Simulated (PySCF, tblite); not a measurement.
# C₅H₁₂BFO: geometry, infrared bands and NMR shifts

Wanted: the infrared bands and NMR shifts of C₅H₁₂BFO (`CC(C)CCOBF`), by calculation.

Computed with tblite 0.8.0 and PySCF 2.14.0, with density-fitted response routines of our own, on a single molecule in the gas phase. Atoms are numbered from 0 throughout.

**1. The molecule as given**

20 atoms, charge 0, multiplicity 1; geometry from: force field or distance geometry start.

Bonds of the start (Å): C0–C1 1.51, C1–C2 1.50, C1–C3 1.50, C3–C4 1.48, C4–O5 1.38, O5–B6 1.48, B6–F7 1.45, C0–H8 1.13, C0–H9 1.12, C0–H10 1.11, C1–H11 1.09, C2–H12 1.11, C2–H13 1.12, C2–H14 1.13, C3–H15 1.12, C3–H16 1.13, C4–H17 1.12, C4–H18 1.13, B6–H19 1.20.

**2. Geometry optimisation with GFN2-xTB**

Job settings and geometry (Å):

```
{"job": {"kind": "relax", "xc": "GFN2-xTB", "basis": "xTB"}, "charge": 0, "multiplicity": 1}
C     -2.242700    -1.158000    -0.214100
C     -0.955300    -0.409300    -0.472300
C     -1.313900     1.046800    -0.546900
C      0.017100    -0.541800     0.665200
C      1.319600     0.150900     0.509600
O      2.056800    -0.253800    -0.587200
B      3.294500     0.552500    -0.579700
F      3.183200     1.899000    -1.116100
H     -2.040500    -2.214300     0.131100
H     -2.872700    -0.660300     0.560900
H     -2.859800    -1.193900    -1.141100
H     -0.549700    -0.721500    -1.430800
H     -2.121800     1.210900    -1.293900
H     -0.401700     1.640300    -0.804300
H     -1.671000     1.346800     0.479500
H      0.230500    -1.627800     0.816300
H     -0.447500    -0.211000     1.641200
H      1.176500     1.254400     0.426500
H      1.915500    -0.051800     1.445400
H      4.277700    -0.047500    -0.901900
```

The run is started by

```bash
OMP_NUM_THREADS=1 python probes_run.py task.json out
```

This one command runs all jobs of the session in turn.

The log of the run:

```text
step      E/eV     max force
  0    -731.86420    4.366
  1    -732.61829    3.066
  2    -732.98874    2.199
  3    -733.11129    1.048
  4    -733.22583    0.870
  5    -733.25620    0.691
  6    -733.30019    0.702
  7    -733.33490    0.819
  8    -733.39070    0.955
  9    -733.44666    0.930
 10    -733.50937    0.737
 11    -733.55410    0.420
 12    -733.58085    0.622
 13    -733.61350    0.714
 14    -733.64069    0.599
 15    -733.65751    0.300
 16    -733.66806    0.261
 17    -733.67478    0.283
 18    -733.68088    0.244
 19    -733.68629    0.203
 20    -733.69036    0.165
 21    -733.69398    0.221
 22    -733.69866    0.242
 23    -733.70473    0.212
 24    -733.71056    0.153
 25    -733.71447    0.141
 26    -733.71704    0.137
 27    -733.71928    0.114
 28    -733.72150    0.136
 29    -733.72337    0.096
 30    -733.72481    0.105
 31    -733.72623    0.115
 32    -733.72818    0.105
 33    -733.73051    0.124
 34    -733.73290    0.110
 35    -733.73507    0.112
 36    -733.73712    0.115
 37    -733.73916    0.123
 38    -733.74111    0.135
 39    -733.74282    0.100
 40    -733.74426    0.104
 41    -733.74557    0.099
 42    -733.74682    0.099
 43    -733.74801    0.102
 44    -733.74920    0.098
 45    -733.75054    0.097
 46    -733.75219    0.126
 47    -733.75412    0.123
 48    -733.75594    0.117
 49    -733.75760    0.108
 50    -733.75917    0.089
 51    -733.76072    0.086
 52    -733.76202    0.075
 53    -733.76300    0.067
 54    -733.76385    0.060
 55    -733.76485    0.081
 56    -733.76601    0.070
 57    -733.76707    0.076
 58    -733.76781    0.059
 59    -733.76829    0.054
 60    -733.76870    0.051
 61    -733.76918    0.049
 62    -733.76966    0.059
 63    -733.77008    0.050
 64    -733.77043    0.044
 65    -733.77079    0.040
 66    -733.77120    0.049
 67    -733.77168    0.056
 68    -733.77224    0.053
 69    -733.77299    0.073
 70    -733.77405    0.088
 71    -733.77537    0.074
 72    -733.77654    0.066
 73    -733.77723    0.052
 74    -733.77763    0.051
 75    -733.77801    0.046
 76    -733.77840    0.051
 77    -733.77876    0.048
 78    -733.77901    0.034
 79    -733.77924    0.032
 80    -733.77955    0.038
 81    -733.77991    0.038
 82    -733.78027    0.039
 83    -733.78063    0.041
 84    -733.78107    0.044
 85    -733.78165    0.058
 86    -733.78225    0.056
 87    -733.78272    0.086
 88    -733.78307    0.035
 89    -733.78328    0.028
 90    -733.78342    0.028
 91    -733.78360    0.032
 92    -733.78377    0.036
 93    -733.78396    0.046
 94    -733.78416    0.038
 95    -733.78436    0.032
 96    -733.78457    0.034
 97    -733.78483    0.040
 98    -733.78523    0.054
 99    -733.78581    0.067
100    -733.78649    0.068
101    -733.78703    0.050
102    -733.78737    0.063
103    -733.78769    0.044
104    -733.78793    0.050
105    -733.78837    0.045
106    -733.78882    0.062
107    -733.78937    0.055
108    -733.78994    0.050
109    -733.79057    0.055
110    -733.79144    0.079
111    -733.78900    0.339
112    -733.79282    0.065
113    -733.79358    0.053
114    -733.79473    0.206
115    -733.79580    0.048
116    -733.79624    0.049
117    -733.79725    0.113
118    -733.79782    0.036
119    -733.79812    0.036
120    -733.79851    0.039
121    -733.79869    0.024
122    -733.79886    0.030
123    -733.79896    0.028
124    -733.79906    0.027
125    -733.79915    0.019
126    -733.79922    0.013
127    -733.79925    0.014
128    -733.79928    0.015
129    -733.79932    0.018
130    -733.79936    0.016
131    -733.79940    0.013
132    -733.79943    0.012
133    -733.79944    0.008
```

Along the way: (not every step is listed)

```
step  energy from step 0 (eV)  largest force (eV/Å)
   0                   0.0000                4.3662
   1                  -0.7541                3.0658
   2                  -1.1245                2.1990
   3                  -1.2471                1.0475
   4                  -1.3616                0.8701
   5                  -1.3920                0.6912
   6                  -1.4360                0.7024
   7                  -1.4707                0.8193
   8                  -1.5265                0.9552
  20                  -1.8262                0.1646
  32                  -1.8640                0.1047
  44                  -1.8850                0.0982
  56                  -1.9018                0.0700
  68                  -1.9080                0.0532
  80                  -1.9153                0.0385
  92                  -1.9196                0.0357
 104                  -1.9237                0.0497
 116                  -1.9320                0.0488
 128                  -1.9351                0.0152
 129                  -1.9351                0.0175
 130                  -1.9352                0.0163
 131                  -1.9352                0.0127
 132                  -1.9352                0.0120
 133                  -1.9352                0.0082
```

Close pairs (by a distance rule), those that changed most:

```
  bond  before (Å)  after (Å)  change (Å)
 O5–B6       1.477      1.316      -0.161
 B6–F7       1.454      1.339      -0.114
 C3–C4       1.483      1.529      +0.045
 C0–H8       1.130      1.088      -0.042
C2–H14       1.127      1.088      -0.039
C3–H16       1.130      1.092      -0.038
 C4–O5       1.382      1.420      +0.038
C4–H18       1.128      1.096      -0.032
```

The next job starts from the end point, and lists it.

**3. Harmonic vibrations with GFN2-xTB**

Job settings and geometry (Å):

```
{"job": {"kind": "ir", "xc": "GFN2-xTB", "basis": "xTB"}, "charge": 0, "multiplicity": 1}
C     -1.986196    -1.192133    -0.406318
C     -0.748526    -0.295866    -0.389289
C     -1.155256     1.161939    -0.592353
C      0.009453    -0.501674     0.928037
C      1.366416     0.200462     0.984070
O      2.247770    -0.335324     0.008391
B      2.669474     0.302112    -1.062582
F      2.316040     1.571354    -1.304157
H     -1.707544    -2.239104    -0.310253
H     -2.649424    -0.936591     0.417884
H     -2.534624    -1.068683    -1.337257
H     -0.091244    -0.594249    -1.213864
H     -1.753266     1.259280    -1.495789
H     -0.286059     1.804463    -0.699938
H     -1.748137     1.512299     0.250588
H      0.175833    -1.570984     1.074243
H     -0.595413    -0.133492     1.759365
H      1.251954     1.278640     0.841469
H      1.833802     0.018873     1.958087
H      3.379799    -0.230640    -1.823068
```

The log of the run:

```text
mode    cm-1     km/mol
  1      27.1      0.20
  2      58.2      0.36
  3      99.5      0.22
  4     174.4      2.13
  5     207.3      1.53
  6     225.1      0.31
  7     264.6      4.89
  8     288.1      5.56
  9     345.2      2.03
 10     392.1      0.94
 11     435.4      2.36
 12     520.2     16.74
 13     587.8     16.31
 14     755.5    106.50
 15     813.7      0.88
 16     843.7      2.07
 17     936.8      1.73
 18     951.0      1.48
 19     961.8      4.33
 20     984.0      0.26
 21    1016.3     16.67
 22    1029.0      5.26
 23    1060.5     22.31
 24    1113.0    130.67
 25    1151.4     36.88
 26    1160.5     20.43
 27    1185.7     15.17
 28    1218.3      7.07
 29    1243.6     15.02
 30    1302.4      7.70
 31    1322.6     80.22
 32    1339.9     38.47
 33    1359.5      5.18
 34    1368.6    316.98
 35    1411.0      4.68
 36    1423.7      3.03
 37    1463.5      2.92
 38    1469.0      3.73
 39    1495.1      0.32
 40    1502.6      1.42
 41    1505.7      2.43
 42    1514.6      5.09
 43    2658.0    134.31
 44    2927.0     30.99
 45    2932.1     35.21
 46    2950.1     15.96
 47    2978.0     48.39
 48    2986.8     31.77
 49    3023.6      2.80
 50    3029.0     91.77
 51    3031.5     16.21
 52    3036.6     48.24
 53    3040.8     47.64
 54    3057.2     22.58
```

Which atoms move in the most intense modes:

```
cm⁻¹  km/mol                                  atoms
 756   106.5                      H19 63 %, B6 33 %
1113   130.7    B6 24 %, C4 16 %, O5 16 %, H19 12 %
1323    80.2  H17 38 %, C4 15 %, H18 13 %, H11 10 %
1369   317.0             B6 42 %, O5 31 %, H18 14 %
2658   134.3                               H19 92 %
2978    48.4                     H16 75 %, H15 13 %
3029    91.8                      H9 53 %, H14 27 %
3037    48.2                      H12 47 %, H8 39 %
```

**4. NMR shieldings: PBE0/pcSseg-1**

Same as in step 3 but for these lines:

```diff
@@ -1,2 +1,2 @@
-{"job": {"kind": "ir", "xc": "GFN2-xTB", "basis": "xTB"}, "charge": 0, "multiplicity": 1}
+{"job": {"kind": "nmr", "xc": "PBE0", "basis": "pcSseg-1"}, "charge": 0, "multiplicity": 1}
 C     -1.986196    -1.192133    -0.406318
```

Level: GIAO PBE0/pcSseg-1 NMR shielding, non-relativistic, gas phase.

The log of the run:

```text
coarse grid: 16128 points
cycle   1  E = -397.1154698844  dE =  7.693e-01  |g| = 7.409e-01  |ddm| = 3.682e+00
cycle   2  E = -397.0351085870  dE =  8.036e-02  |g| = 1.018e+00  |ddm| = 1.131e+00
cycle   3  E = -397.2184756679  dE = -1.834e-01  |g| = 9.565e-02  |ddm| = 6.608e-01
cycle   4  E = -397.2198865325  dE = -1.411e-03  |g| = 4.492e-02  |ddm| = 8.099e-02
cycle   5  E = -397.2202310570  dE = -3.445e-04  |g| = 1.035e-02  |ddm| = 3.191e-02
cycle   6  E = -397.2202471411  dE = -1.608e-05  |g| = 3.418e-03  |ddm| = 7.853e-03
cycle   7  E = -397.2202493281  dE = -2.187e-06  |g| = 4.022e-04  |ddm| = 2.325e-03
final grid: 154528 points
cycle   8  E = -397.2839128944  dE = -7.245e-05  |g| = 1.227e-02  |ddm| = 3.641e-02
cycle   9  E = -397.2838872022  dE =  2.569e-05  |g| = 1.712e-02  |ddm| = 1.935e-02
cycle  10  E = -397.2839440355  dE = -5.683e-05  |g| = 1.876e-03  |ddm| = 1.129e-02
cycle  11  E = -397.2839447433  dE = -7.078e-07  |g| = 3.251e-04  |ddm| = 1.477e-03
cycle  12  E = -397.2839447634  dE = -2.017e-08  |g| = 9.668e-05  |ddm| = 3.454e-04
cycle  13  E = -397.2839447652  dE = -1.765e-09  |g| = 3.401e-05  |ddm| = 9.960e-05
cycle  14  E = -397.2839447654  dE = -2.156e-10  |g| = 6.008e-06  |ddm| = 2.273e-05
converged SCF energy = -397.2839447654

GIAO shielding tensors (ppm)
atom      isotropic    diamagn.    paramagn.     s11        s22        s33       span
  0 C      160.615     246.850     -86.236    140.011    153.813    188.019     48.008
  1 C      160.645     247.553     -86.909    154.227    161.847    165.859     11.631
  2 C      165.644     249.723     -84.080    149.787    159.906    187.238     37.451
  3 C      143.178     250.422    -107.244    129.102    141.615    158.816     29.714
  4 C      123.386     246.349    -122.963     86.968    119.880    163.309     76.341
  5 O      187.054     395.341    -208.287     56.462    194.213    310.486    254.025
  6 B       78.383     194.862    -116.479     57.448     87.010     90.690     33.242
  7 F      262.822     472.356    -209.534     86.140    281.877    420.447    334.308
  8 H       30.615      30.234       0.382     26.013     28.261     37.572     11.559
  9 H       30.901      30.438       0.463     27.531     28.731     36.440      8.909
 10 H       30.514      29.894       0.620     26.042     28.059     37.441     11.399
 11 H       30.236      34.706      -4.470     26.065     29.969     34.674      8.609
 12 H       30.731      31.324      -0.593     26.604     28.168     37.422     10.818
 13 H       30.006      32.560      -2.554     24.281     29.690     36.047     11.766
 14 H       31.389      31.962      -0.572     28.179     28.773     37.215      9.036
 15 H       29.810      32.747      -2.937     24.963     29.550     34.915      9.952
 16 H       30.835      33.192      -2.357     27.176     29.856     35.472      8.296
 17 H       26.883      32.189      -5.307     23.903     27.618     29.127      5.224
 18 H       27.646      28.971      -1.325     22.214     27.265     33.460     11.245
 19 H       27.626      29.119      -1.493     24.444     26.279     32.154      7.710
```

Run time: 61 s. Hardware: 1 thread of Arm Neoverse N1, shared host; peak memory 0.86 GiB.

The references, computed at this level on geometries of the same kind, shield at (ppm): ¹H TMS 31.72, ¹³C TMS 186.9, ¹⁹F CFCl3 170.9, ¹⁷O H2O 336.1, ¹¹B BF3·OEt2 100.1. Their shielding less the atom's gives the shift. The references are single molecules in the gas phase, so shifts against H2O, NH3, PH3, H3PO4 or CFCl3 are not on the usual liquid scales and can be off by tens of ppm. Atoms listed in one row are averaged.

```
                     atoms                         environment  σ (ppm)  δ (ppm)  δ scaled to CDCl3
                        C4                 sp3 CH2 bonded to O    123.4     63.5               60.1
                        C3                             sp3 CH2    143.2     43.7               40.8
                        C1                              sp3 CH    160.6     26.3               23.7
                    C0, C2                       methyl carbon    163.1     23.8               21.3
                  H17, H18  hydrogen on an sp3 CH2 bonded to O    27.26     4.45               4.30
                       H19  hydrogen on a boron bonded to F, O    27.63     4.09                  –
                       H11               hydrogen on an sp3 CH    30.24     1.48               1.50
                  H15, H16              hydrogen on an sp3 CH2    30.32     1.39               1.42
H8, H9, H10, H12, H13, H14         hydrogen on a methyl carbon    30.69     1.02               1.07
                        O5               oxygen bonded to C, B    187.1    149.0                  –
                        B6             boron bonded to F, O, H     78.4     21.7                  –
                        F7                fluorine bonded to B    262.8    -91.9                  –
```

The scaled column applies a straight-line fit of computed shieldings to shifts measured in CDCl3, and one for carbons that bear F (root-mean-square error 0.16 ppm for H, 1.9 ppm for C).

The run also stored atomic charges by several schemes (e):

```
 atoms  Mulliken    IAO  Hirshfeld  ESP fit
C0, C2     -0.21  -0.42      -0.12    -0.61
    C1     -0.42  -0.09      -0.02     0.61
    C3     -0.20  -0.26      -0.07    -0.50
    C4      0.08  -0.05       0.02     0.25
    O5     -0.48  -0.38      -0.16    -0.49
    B6      0.56   0.48       0.24     0.64
    F7     -0.33  -0.34      -0.14    -0.32
```

Mayer bond orders: C0–C1 1.05, C1–C2 1.02, C1–C3 1.00, C3–C4 1.05, C4–O5 0.84, O5–B6 1.26, B6–F7 1.04.

**5. Results**

| quantity | value |
| --- | --- |
| strongest single infrared mode (GFN2-xTB) | 1369 cm⁻¹, 317 km/mol |
| zero-point energy (GFN2-xTB) | 106.0 kcal/mol |
| ¹³C shifts against TMS (PBE0/pcSseg-1, means over atoms taken as alike) | 63.5, 43.7, 26.3, 23.8 ppm |
| ¹H shifts against TMS (PBE0/pcSseg-1, means over atoms taken as alike) | 4.45, 4.09, 1.48, 1.39, 1.02 ppm |
| ¹⁷O shifts against H2O (PBE0/pcSseg-1) | 149.0 ppm |
| ¹¹B shifts against BF3·OEt2 (PBE0/pcSseg-1) | 21.7 ppm |
| ¹⁹F shifts against CFCl3 (PBE0/pcSseg-1) | -91.9 ppm |

**Reading.** Over 133 steps the energy fell by 1.935 eV; of the close pairs, O5–B6 changed most, 1.477 to 1.316 Å. No mode is imaginary among the 54: a minimum at this level. The strongest single mode, at 1369 cm⁻¹, moves mainly B6 and O5. Unscaled tight-binding wavenumbers are off by several per cent, some by more. Its intensities can rank the bands wrongly. C4 (sp3 CH2 bonded to O) lies farthest downfield among carbon, at 63.5 ppm; pulled downfield by the heteroatom. H17, H18 (mean) (hydrogen on an sp3 CH2 bonded to O) lies farthest downfield among hydrogen, at 4.45 ppm; its carbon carries O, an electronegative neighbour. At PBE0/pcSseg-1: The widest tensor belongs to F7: span 334 ppm, with a paramagnetic part of -210 ppm.
